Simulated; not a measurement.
Debugging a single point from an input written key by key of CH8AlBN2, SMILES BN[CH2][AlH][NH2] (unnamed code through its Python package).

The script, `run_deck.py`:
```python
"""CH8AlBN2 through the session interface."""

import dft as az
import numpy as np

DECK = """
crystal:
  periodic: [false, false, false]
  atoms:
    - { symbol: B, position_ang: [-1.2357, 1.7708, 1.4035] }
    - { symbol: "N", position_ang: [-0.9641, 0.3866, 0.9455] }
    - { symbol: C, position_ang: [0.2979, 0.3707, 0.2436] }
    - { symbol: Al, position_ang: [0.8923, -1.4988, -0.2196] }
    - { symbol: "N", position_ang: [1.0878, -1.997, -2.0629] }
    - { symbol: H, position_ang: [-0.5983, 2.3754, 2.1843] }
    - { symbol: H, position_ang: [-2.2138, 2.3716, 0.976] }
    - { symbol: H, position_ang: [-1.6604, 0.1301, 0.2522] }
    - { symbol: H, position_ang: [0.2979, 0.9846, -0.6388] }
    - { symbol: H, position_ang: [1.1414, 0.7523, 0.9436] }
    - { symbol: H, position_ang: [0.9649, -2.6076, 0.9529] }
    - { symbol: H, position_ang: [0.225, -1.7375, -2.5351] }
    - { symbol: H, position_ang: [1.7855, -1.3358, -2.4305] }
basis:
  gaussian: def2-SVP
correlation:
  method: mp2
output:
  forces: true
"""

session = az.Session.from_yaml(DECK)
r = session.plan(threads=1).execute().report

print(f"E = {r['free_energy_ev']:.6f} eV = {r['free_energy_ev'] / 27.211386246:.7f} Ha")
print("converged:", r["converged"], " doubts:", r["published_state_doubts"] or "none")
symbols = ["B", "N", "C", "Al", "N", "H", "H", "H", "H", "H", "H", "H", "H"]
parts = r["correlation"]
for name in ("random_phase", "coupled_cluster", "perturbative"):
    if name in parts:
        print(f"{name:16s} {parts[name]['energy']['hartree']:12.7f} Ha")
if "second_order" in parts:
    pair = parts["second_order"]
    print(f"MP2 same spin {pair['same_spin']['hartree']:.7f} Ha, opposite spin {pair['opposite_spin']['hartree']:.7f} Ha")

print("forces (eV/A)")
for symbol, f in zip(symbols, r["forces_ev_ang"]):
    print(f"  {symbol:2s} {f[0]:9.4f} {f[1]:9.4f} {f[2]:9.4f}")
charges = r["charge_distribution"]
dipole = np.array(charges["dipole_moment_e_ang"]) * 4.803205
print("dipole (D): {:.3f} {:.3f} {:.3f}, length {:.3f}".format(*dipole, np.linalg.norm(dipole)))
print("atom  Mulliken   Lowdin")
for symbol, m, l in zip(symbols, charges["mulliken_charges_e"], charges["lowdin_charges_e"]):
    print(f"{symbol:4s} {m:9.3f} {l:8.3f}")
```

Running `python run_deck.py` prints:
```text
Traceback (most recent call last):
  File "run_deck.py", line 31, in <module>
    session = az.Session.from_yaml(DECK)
dft.RefusalError: YAML parse error: error: line 19 column 13: expected mapping start
  --> <input>:19:13
   |
17 |     - { symbol: H, position_ang: [1.7855, -1.3358, -2.4305] }
18 | basis:
19 |   gaussian: def2-SVP
   |             ^ expected mapping start
20 | correlation:
21 |   method: mp2
   |
```

Why does it end like this?

The fault: basis as plain word. Mended:

```diff
--- before
+++ after
@@ -23,3 +23,3 @@
 basis:
-  gaussian: def2-SVP
+  gaussian: { orbitals: def2-SVP }
 correlation:
```

With that change:

Running `python run_deck.py` prints:
```text
E = -11386.395731 eV = -418.4423251 Ha
converged: True  doubts: none
MP2 same spin -0.1431881 Ha, opposite spin -0.4924603 Ha
forces (eV/A)
  B    -1.3420   -1.4162   -0.8162
  N    -1.1540    2.5638    0.5049
  C     3.1390   -1.2909    1.2843
  Al   -0.4387   -0.5913   -0.7995
  N     0.3914    0.6295    1.7838
  H     0.9699   -0.0066    0.3412
  H     0.0341   -0.3954    0.1970
  H    -0.4256   -0.1561    0.2441
  H     0.1882    0.8378   -0.7717
  H    -1.1741   -0.2735   -0.9701
  H     0.1294    0.3621   -0.4466
  H    -0.1871   -0.0026   -0.3052
  H    -0.1305   -0.2606   -0.2460
dipole (D): 0.429 1.344 -1.574, length 2.114
atom  Mulliken   Lowdin
B        0.172   -0.118
N       -0.256    0.159
C       -0.299   -0.117
Al       0.801    0.376
N       -0.504   -0.084
H       -0.072   -0.051
H       -0.093   -0.055
H        0.130    0.020
H        0.043   -0.018
H        0.063    0.040
H       -0.208   -0.144
H        0.112   -0.007
H        0.111   -0.001
```

Reading the output:
- Total energies depend on the basis set; only differences at equal settings carry meaning.
- The geometry is a force-field or estimated start, not a minimum of this method, and the basis set is short of its limit.
- The Löwdin charges here are taken after orthogonalising the functions within each atom; they differ from plain Löwdin charges, and their signs can be unphysical.
- Hardware and time: 5.7 s on 1 thread of Arm Neoverse V1, on a shared host, peak memory 0.32 GiB.

(Lines on the test bed's own set-up are left out of the output.)
